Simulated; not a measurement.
# FeSi (Pm-3m): magnetic orders compared, part 2 of 2

Which of a few magnetic orders of FeSi (Pm-3m) is lowest at one geometry?

DFT PBE, scalar-relativistic, plane waves, PAW.

## (6) Ferromagnetic, larger cell

File input.yaml:

```yaml
crystal:
  lattice:
    - [2.7588042432, 0.0, 0.0]
    - [0.0, 2.7588042432, 0.0]
    - [0.0, 0.0, 5.5176084864]
  atoms:
    - { symbol: Fe, position: [0.5, 0.5, 0.25], spin: 2.5 }
    - { symbol: Si, position: [0.0, 0.0, 0.0] }
    - { symbol: Fe, position: [0.5, 0.5, 0.75], spin: 2.5 }
    - { symbol: Si, position: [0.0, 0.0, 0.5] }
basis:
  ecutwfc: 420
  ecutrho_ratio: 4
kpoints:
  mp_grid: { grid: [12, 12, 6] }
hamiltonian:
  xc: pbe
scf:
  occupations: { method: gaussian, width: 0.05 }
  lower_state_search: "off"
output:
  forces: true
  stress: true
  eigenvalues: true
  populations: true
magnetization:
  spin_polarized: true
```

Launch:

```sh
> dft run input.yaml --threads 2 --pin off --max-ram 5120MiB --backend cpu --events-out ev --progress --plain --runs-dir out
```

The log of the run, shortened:

```text
Warning: RAYON_NUM_THREADS=2 ignored (pool sized by the plan → 2); use --threads N
[...]
Pseudopotentials: kind: paw
Pseudopotential: Fe, paw, valence charge 16, recommended cutoff 420 eV (normal), Fe.paw
Pseudopotential: Si, paw, valence charge 4, recommended cutoff 420 eV (normal), Si.paw
Functional definition: PBE
[...]
Crystal: 4 atoms, lattice volume = 41.995 Å³
Basis set: ecut = 420 eV, 855 PW (Γ), exchange–correlation on 40×40×80 points (8 copies of the dense FFT grid, shifted against one another)
Bands: 27, of which v1, the nominal top of the filled ones, is band 20 counted from 1 (19 counted from 0)
Symmetry: 32 space group operations
Space group: Pm-3m (ITA 221), of the structure as read, at distance tolerance 3.5e-5 Å
Magnetic group: BNS 221.92 (UNI 1594), of the structure as read, at distance tolerance 3.5e-5 Å
k-points: 112 of 864
[...]
Starting moments: Σ|m| = 5 μB on 2 of 4 sites
[...]
WARN: the starting moments were not kept: the SCF closed with an absolute magnetisation of 3.0e-5 μB, where they sum to 5 μB in size (2 sites). That is at most 0.1 of that sum. Measured as dr2_m measures the in/out step, that magnetisation stands 6.2e-10 eV from none, at or under the [...]
Per-site moments (μB) at R_I (Å): [(1.2241484376604793e-5, 0.985542755455295), (-1.154100270595999e-6, 0.985542755455295), (1.2241484376604793e-5, 0.985542755455295), (-1.154100270595999e-6, 0.985542755455295)]
Free energy (F): -10234.528244 eV
[...]
E sigma→0 (E₀):  -10234.526967 eV
Entropy (-TS):   -0.002554 eV (-0.638 meV/atom)
Fermi energy:    18.374313 eV
[...]
--- Forces (eV/Å), atoms counted from 1 ---
  atom   1  Fe     0.00000000     0.00000000     0.00000000
  atom   2  Si    -0.00000000    -0.00000000    -0.00000000
  atom   3  Fe     0.00000000     0.00000000     0.00000000
  atom   4  Si    -0.00000000     0.00000000    -0.00000000
[...]
--- Stress (GPa, compression-positive) ---
        0.082471      -0.000000       0.000000
       -0.000000       0.082471       0.000000
        0.000000       0.000000       0.082473
  P = ⅓ Tr σ = 0.0825 GPa (0.825 kbar)
--- Band table (eV; the first three rows and the last of 224) ---
[... band rows left out ...]
[...]
--- Löwdin populations: 4 sites ---
  site symbol       q [e]    m [muB]
     0     Fe     15.8335     0.0000
     1     Si      3.8878    -0.0000
     2     Fe     15.8335     0.0000
     3     Si      3.8878    -0.0000
  spilling = 0.013932 (of n_electrons = 40.000000)
```

It took 17 s on 2 threads of Arm Neoverse V1, shared host; peak memory 0.45 GiB.

Result: volume 10.499 Å³/atom, pressure 0.08 GPa, metallic, no moment left.

## (7) Antiferromagnetic, propagation vector (0, 0, 1/2)

input.yaml, as its differences from that of step 6:

```diff
@@ -8,3 +8,3 @@
     - { symbol: Si, position: [0.0, 0.0, 0.0] }
-    - { symbol: Fe, position: [0.5, 0.5, 0.75], spin: 2.5 }
+    - { symbol: Fe, position: [0.5, 0.5, 0.75], spin: -2.5 }
     - { symbol: Si, position: [0.0, 0.0, 0.5] }
```

Launch:

```sh
> dft run input.yaml --threads 2 --pin off --max-ram 5120MiB --backend cpu --events-out ev --progress --plain --runs-dir out
```

The log of the run, shortened:

```text
Warning: RAYON_NUM_THREADS=2 ignored (pool sized by the plan → 2); use --threads N
[...]
[... 4 set-up lines as earlier in the session ...]
[...]
Crystal: 4 atoms, lattice volume = 41.995 Å³
Basis set: ecut = 420 eV, 855 PW (Γ), exchange–correlation on 40×40×80 points (8 copies of the dense FFT grid, shifted against one another)
Bands: 27, of which v1, the nominal top of the filled ones, is band 20 counted from 1 (19 counted from 0)
[... 2 set-up lines as earlier in the session ...]
Magnetic group: BNS 123.348 (UNI 1008), of the structure as read, at distance tolerance 3.5e-5 Å
k-points: 112 of 864
[...]
Starting moments: Σ|m| = 5 μB on 2 of 4 sites
Starting magnetic order: antiferromagnet; a translation exchanges its spin sublattices: spin-degenerate at every k-point
[...]
WARN: the starting moments were not kept: the SCF closed with an absolute magnetisation of 3.3e-5 μB, where they sum to 5 μB in size (2 sites). That is at most 0.1 of that sum. Measured as dr2_m measures the in/out step, that magnetisation stands 8.3e-10 eV from none, at or under the [...]
Per-site moments (μB) at R_I (Å): [(-1.4271667133698849e-5, 0.985542755455295), (0.0, 0.985542755455295), (1.4271667133698849e-5, 0.985542755455295), (1.8048747326906535e-22, 0.985542755455295)]
Free energy (F): -10234.528244 eV
[...]
E sigma→0 (E₀):  -10234.526967 eV
Entropy (-TS):   -0.002554 eV (-0.638 meV/atom)
Fermi energy:    18.374319 eV
[...]
--- Forces (eV/Å), atoms counted from 1 ---
  atom   1  Fe     0.00000000    -0.00000000     0.00000000
  atom   2  Si     0.00000000     0.00000000    -0.00000000
  atom   3  Fe     0.00000000     0.00000000     0.00000000
  atom   4  Si     0.00000000     0.00000000     0.00000000
[...]
--- Stress (GPa, compression-positive) ---
        0.082407       0.000000       0.000000
        0.000000       0.082407       0.000000
        0.000000       0.000000       0.082397
  P = ⅓ Tr σ = 0.0824 GPa (0.824 kbar)
--- Band table (eV; the first three rows and the last of 224) ---
[... band rows left out ...]
[...]
--- Löwdin populations: 4 sites ---
  site symbol       q [e]    m [muB]
     0     Fe     15.8335    -0.0000
     1     Si      3.8878    -0.0000
     2     Fe     15.8335     0.0000
     3     Si      3.8878    -0.0000
  spilling = 0.013932 (of n_electrons = 40.000000)
```

Wall time 10 s (2 threads of Arm Neoverse V1, shared host); peak memory 0.44 GiB.

This gives: volume 10.499 Å³/atom, pressure 0.08 GPa, metallic, no moment left.

In this order, neighbours among magnetic atoms: 4 of 6 parallel, 4 of 12 parallel (shell by shell, nearest first).

## (8) No spin polarisation

File input.yaml:

```yaml
crystal:
  lattice:
    - [2.7588042432, 0.0, 0.0]
    - [0.0, 2.7588042432, 0.0]
    - [0.0, 0.0, 2.7588042432]
  atoms:
    - { symbol: Fe, position: [0.5, 0.5, 0.5] }
    - { symbol: Si, position: [0.0, 0.0, 0.0] }
basis:
  ecutwfc: 420
  ecutrho_ratio: 4
kpoints:
  mp_grid: { grid: [16, 16, 16] }
hamiltonian:
  xc: pbe
scf:
  occupations: { method: gaussian, width: 0.05 }
output:
  forces: true
  stress: true
  eigenvalues: true
```

Launch:

```sh
> dft run input.yaml --threads 2 --pin off --max-ram 5120MiB --backend cpu --events-out ev --progress --plain --runs-dir out
```

The log of the run, shortened:

```text
Warning: RAYON_NUM_THREADS=2 ignored (pool sized by the plan → 2); use --threads N
[...]
[... 4 set-up lines as earlier in the session ...]
[...]
Crystal: 2 atoms, lattice volume = 20.997 Å³
Basis set: ecut = 420 eV, 437 PW (Γ), exchange–correlation on 40×40×40 points (8 copies of the dense FFT grid, shifted against one another)
Bands: 14, of which v1, the nominal top of the filled ones, is band 10 counted from 1 (9 counted from 0)
[... 1 set-up line as earlier in the session ...]
Space group: Pm-3m (ITA 221), of the structure as read, at distance tolerance 2.8e-5 Å
k-points: 165 of 4096
[...]
SCF iter   1: F=—  HF=-5117.270878 eV  |F-HF|=—  |Δ(HF+E_count)|=         —  Δρ=1.95e-2  dr2=5.05e-2  ethr=1.77e-3  ⟨swp⟩=4.7  Hψ=11698  notcnv=0
[...]
SCF iter   6: F=-5117.264741 eV  HF=-5117.264741 eV  |F-HF|=4.61e-10  |Δ(HF+E_count)|=   5.00e-8  Δρ=2.18e-6  dr2=3.18e-10  ethr=5.00e-10  ⟨swp⟩=5.0  Hψ=10023  notcnv=0
[...]
SCF converged after 6 iterations
Free energy (F): -5117.264741 eV
[...]
E sigma→0 (E₀):  -5117.264488 eV
Entropy (-TS):   -0.000506 eV (-0.253 meV/atom)
Fermi energy:    18.336277 eV
[...]
--- Forces (eV/Å), atoms counted from 1 ---
  atom   1  Fe     0.00000000    -0.00000000     0.00000000
  atom   2  Si     0.00000000    -0.00000000     0.00000000
[...]
--- Stress (GPa, compression-positive) ---
        0.029161      -0.000000       0.000000
        0.000000       0.029161       0.000000
        0.000000       0.000000       0.029161
  P = ⅓ Tr σ = 0.0292 GPa (0.292 kbar)
--- Band table (eV; the first three rows and the last of 165) ---
  k-point 0: bands = ["-68.8388", "-34.9032", "-34.9032", "-34.9032", "4.0145", "14.4952", "14.4952", "17.4711", "17.4711", "17.4711", "21.5625", "21.5625", "21.5625", "26.3805"]
[...]
```

Wall time 1.5 s (2 threads of Arm Neoverse V1, shared host); peak memory 0.33 GiB.

In short: volume 10.499 Å³/atom, pressure 0.03 GPa, a metal on this mesh.

## (9) The orders side by side

Orders of one name are numbered as they were run above.

| order | above the lowest (meV/atom) | largest moment (μB) | pressure (GPa) | gap on the mesh (eV) | order kept |
| --- | --- | --- | --- | --- | --- |
| ferromagnetic | 0.0 | 0.00 | 0.0 | 0.00 | no |
| antiferromagnetic, propagation vector (1/2, 1/2, 1/2) | 0.0 | 0.00 | 0.0 | 0.00 | no |
| antiferromagnetic, propagation vector (0, 1/2, 1/2) | 0.0 | 0.00 | 0.0 | 0.00 | no |
| antiferromagnetic, propagation vector (0, 0, 1/2) | 0.0 | 0.00 | 0.1 | 0.00 | no |
| no spin polarisation | 0.0 | 0.00 | 0.0 | 0.00 | yes |

The first row is the run of the earlier session that started with parallel moments (-2558.6322 eV/atom). A larger cell is measured against the parallel state in that same cell where that was run, so that mesh errors cancel.

The work goes on in this order: no spin polarisation, the lowest.

## (10) Seeking zero pressure in the chosen order

input.yaml, as its differences from that of step 8:

```diff
@@ -21 +21,5 @@
   eigenvalues: true
+relax:
+  f_tol: 0.01
+  max_steps: 30
+  cell: { stress_tol: 0.05 }
```

Launch:

```sh
> dft run input.yaml --threads 2 --pin off --max-ram 5120MiB --backend cpu --events-out ev --progress --plain --runs-dir out
```

The log of the run, shortened:

```text
Warning: RAYON_NUM_THREADS=2 ignored (pool sized by the plan → 2); use --threads N
[...]
[... 4 set-up lines as earlier in the session ...]
[...]
Crystal: 2 atoms, lattice volume = 20.997 Å³
Basis set: ecut = 420 eV, 437 PW (Γ), exchange–correlation on 40×40×40 points (8 copies of the dense FFT grid, shifted against one another)
Bands: 14, of which v1, the nominal top of the filled ones, is band 10 counted from 1 (9 counted from 0)
[... 2 set-up lines as earlier in the session ...]
k-points: 165 of 4096
[...]
SCF iter   1: F=—  HF=-5117.270878 eV  |F-HF|=—  |Δ(HF+E_count)|=         —  Δρ=1.95e-2  dr2=5.05e-2  ethr=1.77e-3  ⟨swp⟩=4.7  Hψ=11698  notcnv=0
[...]
--- Forces (eV/Å), atoms counted from 1 ---
  atom   1  Fe     0.00000000    -0.00000000    -0.00000000
  atom   2  Si    -0.00000000    -0.00000000     0.00000000
[...]
--- Stress (GPa, compression-positive) ---
        0.029180      -0.000000       0.000000
       -0.000000       0.029180       0.000000
        0.000000       0.000000       0.029180
  P = ⅓ Tr σ = 0.0292 GPa (0.292 kbar)
--- Band table (eV; the first three rows and the last of 165) ---
  k-point 0: bands = ["-68.8389", "-34.9032", "-34.9032", "-34.9032", "4.0145", "14.4952", "14.4952", "17.4711", "17.4711", "17.4711", "21.5625", "21.5625", "21.5625", "26.3805"]
[...]
--- Relaxed structure (1 steps of the walk, 1 accepted, 1 SCFs on fresh bases) ---
  F+E_penalty+E_count = -5117.26474083 eV   max|allowed force component| = 2.248e-29 eV/Å   (the final SCF, on the basis selected at the relaxed cell)
  cell:  # Å, volume = 20.9973 Å³
    - [2.7588042432, 0.0, 0.0]
    - [0.0, 2.7588042432, 0.0]
    - [0.0, 0.0, 2.7588042432]
  atoms:
    - { symbol: Fe, position: [0.5, 0.5, 0.5] }
    - { symbol: Si, position: [0.0, 0.0, 0.0] }
```

Wall time 3.7 s (2 threads of Arm Neoverse V1, shared host); peak memory 0.35 GiB.

How the relaxation went:

| step | energy from step 1 (meV/atom) | largest force component (eV/Å) | pressure (GPa) | volume (Å³/atom) |
| --- | --- | --- | --- | --- |
| 1 | 0.0 | 0.000 | 0.03 | 10.499 |
| 2 | 0.0 | 0.000 | 0.03 | 10.499 |

Step 1 is the start. Step 2 repeats the geometry before it on a plane-wave basis chosen anew for the final cell, which leaves the energy as it was. The run keeps the 48 symmetry operations that it found, so it can't reach a distortion that breaks them.

This gives: volume 10.499 Å³/atom, pressure 0.03 GPa, metallic.

## (11) Outcome

What follows sums up all 2 parts.

| quantity | value |
| --- | --- |
| orders tried | 5 |
| lowest | no spin polarisation |
| largest moment there | 0.00 μB |
| volume in the chosen order | 10.50 Å³/atom at 0.03 GPa |

What this shows: Of the orders that kept their pattern, the lowest is: no spin polarisation. Where the order wasn't kept, moments died or turned during the run, so that row belongs to another state than the one started. Only these orders were tried, at zero temperature; the one found in experiment may not be among them. A run loses the moments it was seeded with; other starts can end magnetic.
